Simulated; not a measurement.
# CCSD/def2-SVPD run of GeN2H4 (SMILES [NH2][Ge][NH2])

Aim: the vertical ionisation energy of GeN2H4 at CCSD/def2-SVPD, from 2 runs. 

The results are computed with an electronic-structure code.

43 further runs of the same task are left out: 43 set aside as unsound or not needed. Runs told in other sessions of the task aren't counted.

## (1) Starting point

GeN2H4 has 7 atoms, charge 0, and is taken as a singlet. SMILES: `[NH2][Ge][NH2]`. The coordinates come from a PBE0-D4/def2-TZVP relaxation. This is one conformer, not always the lowest.

Bond lengths: N1–Ge2 1.827 Å, Ge2–N3 1.827 Å, N1–H4 1.006 Å, N1–H5 1.008 Å, N3–H6 1.008 Å, N3–H7 1.006 Å. Angles: N1–Ge2–N3 97.3°, Ge2–N1–H4 120.9°, Ge2–N1–H5 126.9°, Ge2–N3–H6 126.9°, Ge2–N3–H7 120.9°, H4–N1–H5 112.3°, H6–N3–H7 112.3°.

## (2) A single-point energy at CCSD/def2-SVPD

input.yaml

```yaml
crystal:
  periodic: [false, false, false]
  atoms:
    - symbol: "N"
      position_ang: [-1.179700, 0.092100, -0.683900]
    - symbol: Ge
      position_ang: [-0.069700, -1.237600, -0.102500]
    - symbol: "N"
      position_ang: [1.194700, -0.165000, 0.665000]
    - symbol: H
      position_ang: [-2.029900, -0.124000, -1.176400]
    - symbol: H
      position_ang: [-1.047800, 1.084700, -0.566600]
    - symbol: H
      position_ang: [1.191600, 0.842500, 0.702200]
    - symbol: H
      position_ang: [2.002000, -0.560700, 1.116500]
basis:
  gaussian:
    orbitals: def2-SVPD
scf:
  omitted_lower_state_checks: [cluster_reference, increment]
correlation:
  method: ccsd
  frozen_orbitals: {Ge: 9, H: 0, "N": 1}
accuracy: high
```

On the command line:

```
$ dft run input.yaml --threads 1 --pin off --max-ram 3480MiB --events-out events.jsonl --progress --plain --runs-dir runs
```

What it wrote, shortened:

```text
Warning: RAYON_NUM_THREADS=1 ignored (pool sized by the plan → 1); use --threads N
Functional definition: HF
  name "HF"
[...]
2230 factors; integrals over basis functions are off by at most 4.5e-9 eV
[...]
mean field -59491.88524441 eV, -2186.2864576839 hartree, gradient 2.8e-8 eV, S^2 0.000000; 0 other end points of the search recorded, 0 dependent functions left out
11 core orbitals not correlated: weight in the atoms' cores, before any rotation towards them, 1.000 or more for the frozen orbitals, at most 0.000 for the correlated occupied ones
reference -59491.88524441 eV, -2186.2864576839 hartree; 14, 14 occupied and 85, 85 virtual orbitals, 2230 factors
second order -16.06025215 eV of doubles, -0.00000000 eV of singles
cycle   1  -15.94774162 eV  change    1.1e-1 eV  update   1.0e-1
[...]
cycle  22  -16.48832392 eV  change  -5.7e-10 eV  update  8.0e-10
Total energy: -59508.37356833 eV, -2186.8923924118 hartree
Checks for a lower state left out: cluster_reference, increment
```

Run time: 23 s. Hardware: 1 thread of Intel Xeon Platinum 8488C (Sapphire Rapids), shared host; peak memory 0.89 GiB.

## (3) The doublet cation

job.yaml

```yaml
crystal:
  periodic: [false, false, false]
  atoms:
    - symbol: "N"
      position_ang: [-1.179700, 0.092100, -0.683900]
    - symbol: Ge
      position_ang: [-0.069700, -1.237600, -0.102500]
    - symbol: "N"
      position_ang: [1.194700, -0.165000, 0.665000]
    - symbol: H
      position_ang: [-2.029900, -0.124000, -1.176400]
    - symbol: H
      position_ang: [-1.047800, 1.084700, -0.566600]
    - symbol: H
      position_ang: [1.191600, 0.842500, 0.702200]
    - symbol: H
      position_ang: [2.002000, -0.560700, 1.116500]
basis:
  gaussian:
    orbitals: def2-SVPD
total_charge: 1
accuracy: high
magnetization:
  spin_polarized: true
  initial_magnetization: 1
scf:
  omitted_lower_state_checks: [cluster_reference, increment]
correlation:
  method: ccsd
  frozen_orbitals: {Ge: 9, H: 0, "N": 1}
```

On the command line:

```
$ dft run job.yaml --threads 1 --pin off --max-ram 3480MiB --events-out events.jsonl --progress --plain --runs-dir runs
```

What it wrote, shortened:

```text
Warning: RAYON_NUM_THREADS=1 ignored (pool sized by the plan → 1); use --threads N
[... 2 set-up lines as earlier in the session ...]
[...]
2230 factors; integrals over basis functions are off by at most 4.5e-9 eV
[...]
mean field -59483.62795522 eV, -2185.9830079033 hartree, gradient 1.9e-8 eV, S^2 0.757506; 5 other end points of the search recorded, 0 dependent functions left out
11 core orbitals not correlated: weight in the atoms' cores, before any rotation towards them, 1.000 or more for the frozen orbitals, at most 0.000 for the correlated occupied ones
reference -59483.62795522 eV, -2185.9830079033 hartree; 14, 13 occupied and 85, 86 virtual orbitals, 2230 factors
second order -15.35624149 eV of doubles, -0.00000000 eV of singles
cycle   1  -15.15721418 eV  change    2.0e-1 eV  update   1.1e-1
[...]
cycle  34  -15.70540728 eV  change   -2.4e-9 eV  update   1.8e-9
Total energy: -59499.33336250 eV, -2186.5601709753 hartree
Checks for a lower state left out: cluster_reference, increment
```

It took 1.7 min on 1 thread of Intel Xeon Platinum 8488C (Sapphire Rapids), shared host; peak memory 1.9 GiB.

## (4) Summary of results

At CCSD/def2-SVPD, 11 core orbitals frozen:

| quantity | value |
| --- | --- |
| singlet GeN2H4: total energy | -2186.89239 Eh |
| singlet GeN2H4: correlation energy (11 core orbitals frozen) | -605.9 mEh |
| singlet GeN2H4: T1 diagnostic | 0.014 |
| doublet cation: total energy | -2186.56017 Eh |
| doublet cation: correlation energy (11 core orbitals frozen) | -577.2 mEh |
| doublet cation: ⟨S²⟩ of the reference determinant | 0.758 |
| doublet cation: T1 diagnostic | 0.018 |
| vertical ionisation energy (to the doublet cation) | 9.040 eV |

The vertical ionisation energy comes to 9.04 eV (872 kJ/mol).
